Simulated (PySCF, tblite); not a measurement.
# GeI2: diradical character

Aim: compute the diradical character of GeI2 (`[I][Ge][I]`).

Programs: tblite 0.8.0 and PySCF 2.14.0, with routines of our own; each step states its level. All values are computed. Atoms count from 0.

### 1 The starting structure

3 atoms, charge 0, high-spin multiplicity 3; geometry from: distance geometry.

### 2 Geometry optimisation with GFN2-xTB, multiplicity 3

The job: settings as JSON, then the geometry in Å.

```
{"job": {"kind": "relax", "method": "GFN2-xTB"}, "charge": 0, "multiplicity": 3}
Ge    -0.005900     0.990200    -0.000000
I     -2.049300    -0.497200    -0.000000
I      2.055300    -0.492900     0.000000
```

Launch:

```bash
$ OMP_NUM_THREADS=1 python exch_run.py task.json out
```

The driver reads the jobs from task.json and runs them one after another.

The program printed:

```text
step      E/eV     max force
  0    -260.33125    0.677
  1    -260.34856    0.532
  2    -260.37797    0.129
  3    -260.37924    0.075
  4    -260.37955    0.078
  5    -260.38011    0.104
  6    -260.38134    0.131
  7    -260.38332    0.135
  8    -260.38529    0.090
  9    -260.38609    0.028
 10    -260.38620    0.005
```

The steps of the relaxation:

| step | energy from step 0 (eV) | largest force (eV/Å) |
| --- | --- | --- |
| 0 | 0.0000 | 0.6770 |
| 1 | -0.0173 | 0.5316 |
| 2 | -0.0467 | 0.1288 |
| 3 | -0.0480 | 0.0747 |
| 4 | -0.0483 | 0.0780 |
| 5 | -0.0489 | 0.1040 |
| 6 | -0.0501 | 0.1310 |
| 7 | -0.0521 | 0.1350 |
| 8 | -0.0540 | 0.0900 |
| 9 | -0.0548 | 0.0283 |
| 10 | -0.0549 | 0.0054 |

Distances of close pairs at the start and the end, largest changes first:

| bond | before (Å) | after (Å) | change (Å) |
| --- | --- | --- | --- |
| Ge0–I1 | 2.527 | 2.623 | +0.095 |
| Ge0–I2 | 2.539 | 2.623 | +0.084 |

The end geometry stands in the next job.

### 3 Optimising the geometry at PBE0-D3(BJ)/def2-SVP, multiplicity 3

The job: settings as JSON, then the geometry in Å.

```
{"job": {"kind": "geom", "xc": "PBE0", "basis": "def2-SVP", "d3": "d3bj", "grid": 1, "mult": 3}, "charge": 0, "multiplicity": 3}
Ge     0.010285     0.968967    -0.005329
I     -2.175170    -0.480648    -0.023722
I      2.187947    -0.493295     0.003944
```

The program printed:

```text
step   0  E = -2671.92123928  max force = 0.016786
step   1  E = -2671.92391297  max force = 0.002442
step   2  E = -2671.92419700  max force = 0.001302
step   3  E = -2671.92442726  max force = 0.000175
step   4  E = -2671.92442874  max force = 0.000035
optimisation converged
```

Wall time 35 s (1 thread of Arm Neoverse V1, shared host).

Relaxation path:

| step | energy from step 0 (eV) | largest force component (eV/Å) |
| --- | --- | --- |
| 0 | 0.0000 | 0.8632 |
| 1 | -0.0728 | 0.1256 |
| 2 | -0.0805 | 0.0670 |
| 3 | -0.0867 | 0.0090 |
| 4 | -0.0868 | 0.0018 |

Distances of close pairs at the start and the end, largest changes first:

| bond | before (Å) | after (Å) | change (Å) |
| --- | --- | --- | --- |
| Ge0–I2 | 2.623 | 2.530 | -0.093 |
| Ge0–I1 | 2.623 | 2.530 | -0.093 |

The next job starts from the end point, and lists it.

| at the end point | value |
| --- | --- |
| point group (found at 0.08 Å tolerance) | C2v |
| dipole moment (D) | n/a |
| ⟨S²⟩ | 2.007 |

### 4 Geometry optimisation at PBE0-D3(BJ)/def2-SVP, multiplicity 1 (broken symmetry allowed)

The job: settings as JSON, then the geometry in Å.

```
{"job": {"kind": "geom", "xc": "PBE0", "basis": "def2-SVP", "d3": "d3bj", "grid": 1, "mult": 1, "from_first": true, "bs": true}, "charge": 0, "multiplicity": 1}
Ge     0.010796     0.830839    -0.004994
I     -2.193832    -0.409575    -0.023784
I      2.206098    -0.426240     0.003672
```

The program printed:

```text
step   0  E = -2671.98759768  max force = 0.022768
step   1  E = -2671.99309757  max force = 0.007238
step   2  E = -2671.99532564  max force = 0.000209
step   3  E = -2671.99532090  max force = 0.000041
step   4  E = -2671.99532330  max force = 0.000105
optimisation converged
```

It took 36 s on 1 thread of Arm Neoverse V1, shared host.

Along the way:

| step | energy from step 0 (eV) | largest force component (eV/Å) |
| --- | --- | --- |
| 0 | 0.0000 | 1.1708 |
| 1 | -0.1497 | 0.3722 |
| 2 | -0.2103 | 0.0107 |
| 3 | -0.2102 | 0.0021 |
| 4 | -0.2102 | 0.0054 |

Close pairs (by a distance rule), those that changed most:

| bond | before (Å) | after (Å) | change (Å) |
| --- | --- | --- | --- |
| Ge0–I1 | 2.530 | 2.560 | +0.030 |
| Ge0–I2 | 2.530 | 2.560 | +0.030 |

The end geometry:

```
Ge    0.01202    1.07242   -0.00376
I    -1.98367   -0.53079   -0.02325
I     1.99471   -0.54660    0.00190
```

| at the end point | value |
| --- | --- |
| point group (found at 0.08 Å tolerance) | C2v |
| dipole moment (D) | n/a |
| ⟨S²⟩ | 0.000 |

### 5 Diradical character: CASSCF and SC-NEVPT2/def2-SVP (2,2), geometry of multiplicity 3

The job: settings as JSON, then the geometry in Å.

```
{"job": {"kind": "cas", "basis": "def2-SVP", "active": "magnetic"}, "charge": 0, "high_spin_multiplicity": 3}
Ge     0.010796     0.830839    -0.004994
I     -2.193832    -0.409575    -0.023784
I      2.206098    -0.426240     0.003672
```

Method: CASSCF and SC-NEVPT2/def2-SVP spin states, gas phase.

The program printed:

```text
start orbitals: natural orbitals of the high-spin HF determinant (converged)
active space: 2 electrons in 2 orbitals, 40 closed; orbitals optimised for multiplicities 3 1
macro   0  E = -2668.4544057259  dE =  0.000e+00  |g| = 1.085e-01
macro   1  E = -2668.4567124001  dE = -2.307e-03  |g| = 4.368e-02
macro   2  E = -2668.4573004383  dE = -5.880e-04  |g| = 2.240e-02
macro   3  E = -2668.4573835549  dE = -8.312e-05  |g| = 1.021e-02
macro   4  E = -2668.4573981698  dE = -1.461e-05  |g| = 4.651e-03
macro   5  E = -2668.4574004781  dE = -2.308e-06  |g| = 1.523e-03
macro   6  E = -2668.4574009679  dE = -4.897e-07  |g| = 4.775e-04
macro   7  E = -2668.4574010255  dE = -5.763e-08  |g| = 1.719e-04
CASSCF converged, mean energy = -2668.4574010255
2S+1 = 3  root 0  E(CAS) = -2668.43058016  E(NEVPT2) = -2668.85837808  occupations 1.000 1.000
2S+1 = 1  root 0  E(CAS) = -2668.48422189  E(NEVPT2) = -2668.91864046  occupations 1.937 0.063
2S+1 = 1  root 1  E(CAS) = -2668.34124017  E(NEVPT2) = -2668.81775655  occupations 1.000 1.000
2S+1 = 1  root 2  E(CAS) = -2668.22807007  E(NEVPT2) = -2668.69849497  occupations 1.937 0.063
D(spin-spin) = -0.1552 cm-1, E/D = 0.118
```

Run time: 3.3 s. Hardware: 1 thread of Arm Neoverse V1, shared host.

Key values:

| quantity | value |
| --- | --- |
| low less high spin (NEVPT2) | -37.8 kcal/mol |
| diradical index y0 | 0.06 |

Mulliken spin populations of the high-spin state:

| atom | value (e) |
| --- | --- |
| Ge0 | 1.63 |
| I1 | 0.18 |
| I2 | 0.18 |

### 6 Diradical character: HF/def2-SVP, geometry of multiplicity 3

The job: settings as JSON, then the geometry in Å.

```
{"job": {"kind": "bs", "xc": "HF", "basis": "def2-SVP", "rks": true, "grid": 1}, "charge": 0, "high_spin_multiplicity": 3}
Ge     0.010796     0.830839    -0.004994
I     -2.193832    -0.409575    -0.023784
I      2.206098    -0.426240     0.003672
```

Method: HF/def2-SVP high-spin, broken-symmetry and restricted single points, gas phase.

The program printed:

```text
high-spin state, multiplicity 3
final grid: 41128 points
cycle   1  E = -2666.4106298686  dE = -6.281e+01  |g| = 2.178e+00  |ddm| = 7.576e+00
cycle   2  E = -2667.5515254540  dE = -1.141e+00  |g| = 1.264e+00  |ddm| = 5.023e+00
cycle   3  E = -2668.3679141758  dE = -8.164e-01  |g| = 3.087e-01  |ddm| = 1.926e+00
cycle   4  E = -2668.4288869207  dE = -6.097e-02  |g| = 8.629e-02  |ddm| = 5.094e-01
cycle   5  E = -2668.4351742587  dE = -6.287e-03  |g| = 2.906e-02  |ddm| = 1.349e-01
cycle   6  E = -2668.4372334245  dE = -2.059e-03  |g| = 1.413e-02  |ddm| = 9.516e-02
cycle   7  E = -2668.4379015718  dE = -6.681e-04  |g| = 6.168e-03  |ddm| = 6.531e-02
cycle   8  E = -2668.4380567011  dE = -1.551e-04  |g| = 3.105e-03  |ddm| = 3.082e-02
cycle   9  E = -2668.4381063719  dE = -4.967e-05  |g| = 1.580e-03  |ddm| = 1.913e-02
cycle  10  E = -2668.4381205484  dE = -1.418e-05  |g| = 7.688e-04  |ddm| = 1.156e-02
cycle  11  E = -2668.4381237124  dE = -3.164e-06  |g| = 2.606e-04  |ddm| = 6.631e-03
cycle  12  E = -2668.4381239767  dE = -2.642e-07  |g| = 9.931e-05  |ddm| = 1.817e-03
cycle  13  E = -2668.4381240076  dE = -3.093e-08  |g| = 3.822e-05  |ddm| = 5.797e-04
cycle  14  E = -2668.4381240127  dE = -5.133e-09  |g| = 1.937e-05  |ddm| = 1.880e-04
converged SCF energy = -2668.4381240127

broken-symmetry state, M_S = 0, start: spins of the second site flipped
final grid: 23472 points
cycle   1  E = -2668.4522375509  dE = -3.628e-02  |g| = 5.819e-02  |ddm| = 3.814e-01
cycle   2  E = -2668.4649810861  dE = -1.274e-02  |g| = 3.617e-02  |ddm| = 2.205e-01
cycle   3  E = -2668.4723631127  dE = -7.382e-03  |g| = 2.397e-02  |ddm| = 2.104e-01
cycle   4  E = -2668.4751101777  dE = -2.747e-03  |g| = 1.610e-02  |ddm| = 1.317e-01
cycle   5  E = -2668.4770864158  dE = -1.976e-03  |g| = 8.876e-03  |ddm| = 1.505e-01
cycle   6  E = -2668.4778694464  dE = -7.830e-04  |g| = 5.140e-03  |ddm| = 1.117e-01
cycle   7  E = -2668.4782285897  dE = -3.591e-04  |g| = 2.606e-03  |ddm| = 9.775e-02
cycle   8  E = -2668.4783439024  dE = -1.153e-04  |g| = 1.154e-03  |ddm| = 6.515e-02
cycle   9  E = -2668.4783837421  dE = -3.984e-05  |g| = 5.484e-04  |ddm| = 4.854e-02
cycle  10  E = -2668.4783935555  dE = -9.813e-06  |g| = 2.790e-04  |ddm| = 2.566e-02
cycle  11  E = -2668.4783969925  dE = -3.437e-06  |g| = 1.266e-04  |ddm| = 1.905e-02
cycle  12  E = -2668.4783976469  dE = -6.544e-07  |g| = 6.009e-05  |ddm| = 8.620e-03
cycle  13  E = -2668.4783977904  dE = -1.436e-07  |g| = 2.651e-05  |ddm| = 4.442e-03
cycle  14  E = -2668.4783978149  dE = -2.450e-08  |g| = 9.946e-06  |ddm| = 2.216e-03
cycle  15  E = -2668.4783978162  dE = -1.222e-09  |g| = 3.899e-06  |ddm| = 4.577e-04
converged SCF energy = -2668.4783978162

<S^2> high spin = 2.0222, broken symmetry = 0.0564
E(HS) - E(BS) = 8839.08 cm-1
J_noodleman = -8839.08 cm-1
J_unprojected = -4419.54 cm-1
J_yamaguchi = -4496.55 cm-1

restricted closed-shell singlet
final grid: 23472 points
cycle   1  E = -2668.4766369072  dE = -7.408e-03  |g| = 4.951e-02  |ddm| = 2.884e-01
cycle   2  E = -2668.4778627246  dE = -1.226e-03  |g| = 2.563e-02  |ddm| = 1.128e-01
cycle   3  E = -2668.4781948047  dE = -3.321e-04  |g| = 1.008e-02  |ddm| = 4.357e-02
cycle   4  E = -2668.4783289171  dE = -1.341e-04  |g| = 3.852e-03  |ddm| = 3.547e-02
cycle   5  E = -2668.4783475503  dE = -1.863e-05  |g| = 1.016e-03  |ddm| = 1.575e-02
cycle   6  E = -2668.4783493776  dE = -1.827e-06  |g| = 3.020e-04  |ddm| = 5.844e-03
cycle   7  E = -2668.4783495424  dE = -1.648e-07  |g| = 1.087e-04  |ddm| = 1.897e-03
cycle   8  E = -2668.4783495621  dE = -1.969e-08  |g| = 1.797e-05  |ddm| = 7.867e-04
cycle   9  E = -2668.4783495625  dE = -4.547e-10  |g| = 3.156e-06  |ddm| = 1.170e-04
converged SCF energy = -2668.4783495625
```

Wall time 2.7 s (1 thread of Arm Neoverse V1, shared host).

J and the spin gap of this run are not to be taken as properties: the broken-symmetry state has ⟨S²⟩ 0.06 where antiparallel sites give about 1.0, so the electrons meant to stay apart are largely paired.

From this job:

| quantity | value |
| --- | --- |
| closed shell less high spin | -25.2 kcal/mol |

### 7 Diradical character: TPSS/def2-SVP, geometry of multiplicity 3

The job: settings as JSON, then the geometry in Å.

```
{"job": {"kind": "bs", "xc": "TPSS", "basis": "def2-SVP", "rks": true, "grid": 2}, "charge": 0, "high_spin_multiplicity": 3}
Ge     0.010796     0.830839    -0.004994
I     -2.193832    -0.409575    -0.023784
I      2.206098    -0.426240     0.003672
```

With the program's defaults for keys left out, this is: TPSS/def2-SVP high-spin, broken-symmetry and restricted single points, gas phase.

The program printed:

```text
high-spin state, multiplicity 3
final grid: 41128 points
cycle   1  E = -2671.8977109277  dE = -2.423e-02  |g| = 1.803e-01  |ddm| = 6.517e-01
cycle   2  E = -2671.8820381850  dE =  1.567e-02  |g| = 2.055e-01  |ddm| = 4.310e-01
cycle   3  E = -2671.9031077920  dE = -2.107e-02  |g| = 8.756e-02  |ddm| = 4.095e-01
cycle   4  E = -2671.9083064319  dE = -5.199e-03  |g| = 3.822e-03  |ddm| = 1.304e-01
cycle   5  E = -2671.9083129982  dE = -6.566e-06  |g| = 1.929e-03  |ddm| = 1.018e-02
cycle   6  E = -2671.9083160260  dE = -3.028e-06  |g| = 2.756e-04  |ddm| = 4.063e-03
cycle   7  E = -2671.9083161085  dE = -8.245e-08  |g| = 1.712e-04  |ddm| = 1.007e-03
cycle   8  E = -2671.9083161306  dE = -2.218e-08  |g| = 2.981e-05  |ddm| = 4.101e-04
cycle   9  E = -2671.9083161314  dE = -7.276e-10  |g| = 1.790e-05  |ddm| = 9.339e-05
converged SCF energy = -2671.9083161314

broken-symmetry state, M_S = 0, start: spins of the second site flipped
final grid: 41128 points
cycle   1  E = -2671.9641132555  dE = -6.685e-02  |g| = 8.730e-02  |ddm| = 1.254e+00
cycle   2  E = -2671.9345840491  dE =  2.953e-02  |g| = 2.181e-01  |ddm| = 4.779e-01
cycle   3  E = -2671.9726298191  dE = -3.805e-02  |g| = 2.163e-02  |ddm| = 3.429e-01
cycle   4  E = -2671.9732090332  dE = -5.792e-04  |g| = 9.489e-03  |ddm| = 7.217e-02
cycle   5  E = -2671.9734261703  dE = -2.171e-04  |g| = 3.929e-03  |ddm| = 5.184e-02
cycle   6  E = -2671.9734888512  dE = -6.268e-05  |g| = 2.105e-03  |ddm| = 3.778e-02
cycle   7  E = -2671.9734977266  dE = -8.875e-06  |g| = 2.197e-04  |ddm| = 1.446e-02
cycle   8  E = -2671.9734977863  dE = -5.966e-08  |g| = 1.017e-04  |ddm| = 1.215e-03
cycle   9  E = -2671.9734977925  dE = -6.273e-09  |g| = 5.286e-05  |ddm| = 3.137e-04
converged SCF energy = -2671.9734977925

<S^2> high spin = 2.0048, broken symmetry = 0.0000
E(HS) - E(BS) = 14305.72 cm-1
J_noodleman = -14305.72 cm-1
J_unprojected = -7152.86 cm-1
J_yamaguchi = -7135.59 cm-1

restricted closed-shell singlet
final grid: 41128 points
cycle   1  E = -2671.9074633129  dE =  5.373e-02  |g| = 4.048e-01  |ddm| = 8.558e-01
cycle   2  E = -2671.7023628552  dE =  2.051e-01  |g| = 8.048e-01  |ddm| = 2.009e+00
cycle   3  E = -2671.9725583103  dE = -2.702e-01  |g| = 4.999e-02  |ddm| = 1.422e+00
cycle   4  E = -2671.9732922758  dE = -7.340e-04  |g| = 2.447e-02  |ddm| = 1.115e-01
cycle   5  E = -2671.9734916420  dE = -1.994e-04  |g| = 4.966e-03  |ddm| = 3.435e-02
cycle   6  E = -2671.9734972699  dE = -5.628e-06  |g| = 1.050e-03  |ddm| = 7.238e-03
cycle   7  E = -2671.9734977876  dE = -5.177e-07  |g| = 1.425e-04  |ddm| = 1.798e-03
cycle   8  E = -2671.9734977946  dE = -7.056e-09  |g| = 4.493e-05  |ddm| = 2.584e-04
converged SCF energy = -2671.9734977946
```

Wall time 16 s (1 thread of Arm Neoverse V1, shared host).

The broken-symmetry state collapsed to a closed shell, so its J has no meaning.

In short:

| quantity | value |
| --- | --- |
| closed shell less high spin | -40.9 kcal/mol |

### 8 Diradical character: TPSSh/def2-SVP, geometry of multiplicity 3

The job: settings as JSON, then the geometry in Å.

```
{"job": {"kind": "bs", "xc": "TPSSh", "basis": "def2-SVP", "rks": true, "grid": 2}, "charge": 0, "high_spin_multiplicity": 3}
Ge     0.010796     0.830839    -0.004994
I     -2.193832    -0.409575    -0.023784
I      2.206098    -0.426240     0.003672
```

With the program's defaults for keys left out, this is: TPSSh/def2-SVP high-spin, broken-symmetry and restricted single points, gas phase.

The program printed:

```text
high-spin state, multiplicity 3
final grid: 41128 points
cycle   1  E = -2671.9343913047  dE = -2.202e-02  |g| = 1.431e-01  |ddm| = 5.384e-01
cycle   2  E = -2671.9310450872  dE =  3.346e-03  |g| = 1.398e-01  |ddm| = 2.552e-01
cycle   3  E = -2671.9392036928  dE = -8.159e-03  |g| = 4.129e-02  |ddm| = 2.103e-01
cycle   4  E = -2671.9403792376  dE = -1.176e-03  |g| = 3.058e-03  |ddm| = 6.089e-02
cycle   5  E = -2671.9403895778  dE = -1.034e-05  |g| = 1.385e-03  |ddm| = 1.059e-02
cycle   6  E = -2671.9403920631  dE = -2.485e-06  |g| = 2.494e-04  |ddm| = 5.015e-03
cycle   7  E = -2671.9403922415  dE = -1.784e-07  |g| = 8.229e-05  |ddm| = 1.622e-03
cycle   8  E = -2671.9403922496  dE = -8.161e-09  |g| = 3.135e-05  |ddm| = 2.707e-04
converged SCF energy = -2671.9403922496

broken-symmetry state, M_S = 0, start: spins of the second site flipped
final grid: 41128 points
cycle   1  E = -2671.9928664404  dE = -6.446e-02  |g| = 7.750e-02  |ddm| = 1.076e+00
cycle   2  E = -2671.9837972911  dE =  9.069e-03  |g| = 1.525e-01  |ddm| = 4.048e-01
cycle   3  E = -2672.0021142134  dE = -1.832e-02  |g| = 1.956e-02  |ddm| = 2.441e-01
cycle   4  E = -2672.0031453430  dE = -1.031e-03  |g| = 1.088e-02  |ddm| = 9.067e-02
cycle   5  E = -2672.0037976515  dE = -6.523e-04  |g| = 5.467e-03  |ddm| = 9.718e-02
cycle   6  E = -2672.0040276622  dE = -2.300e-04  |g| = 2.225e-03  |ddm| = 8.527e-02
cycle   7  E = -2672.0040400926  dE = -1.243e-05  |g| = 4.551e-04  |ddm| = 1.900e-02
cycle   8  E = -2672.0040403466  dE = -2.539e-07  |g| = 1.328e-04  |ddm| = 1.855e-03
cycle   9  E = -2672.0040403599  dE = -1.339e-08  |g| = 3.031e-05  |ddm| = 3.337e-04
cycle  10  E = -2672.0040403606  dE = -6.735e-10  |g| = 1.115e-05  |ddm| = 7.463e-05
converged SCF energy = -2672.0040403606

<S^2> high spin = 2.0059, broken symmetry = 0.0000
E(HS) - E(BS) = 13969.15 cm-1
J_noodleman = -13969.15 cm-1
J_unprojected = -6984.57 cm-1
J_yamaguchi = -6963.86 cm-1

restricted closed-shell singlet
final grid: 41128 points
cycle   1  E = -2671.9676401654  dE =  2.513e-02  |g| = 3.053e-01  |ddm| = 7.047e-01
cycle   2  E = -2671.8761672649  dE =  9.147e-02  |g| = 5.686e-01  |ddm| = 1.388e+00
cycle   3  E = -2672.0038232185  dE = -1.277e-01  |g| = 2.928e-02  |ddm| = 9.343e-01
cycle   4  E = -2672.0040073673  dE = -1.841e-04  |g| = 1.107e-02  |ddm| = 4.753e-02
cycle   5  E = -2672.0040395325  dE = -3.217e-05  |g| = 1.939e-03  |ddm| = 1.397e-02
cycle   6  E = -2672.0040402872  dE = -7.547e-07  |g| = 4.194e-04  |ddm| = 2.814e-03
cycle   7  E = -2672.0040403595  dE = -7.225e-08  |g| = 5.842e-05  |ddm| = 7.126e-04
cycle   8  E = -2672.0040403605  dE = -1.036e-09  |g| = 2.401e-05  |ddm| = 1.097e-04
converged SCF energy = -2672.0040403605
```

Wall time 12 s (1 thread of Arm Neoverse V1, shared host).

The broken-symmetry state collapsed to a closed shell, so its J has no meaning.

Key values:

| quantity | value |
| --- | --- |
| closed shell less high spin | -39.9 kcal/mol |

(Continued in part 2 of 3.)
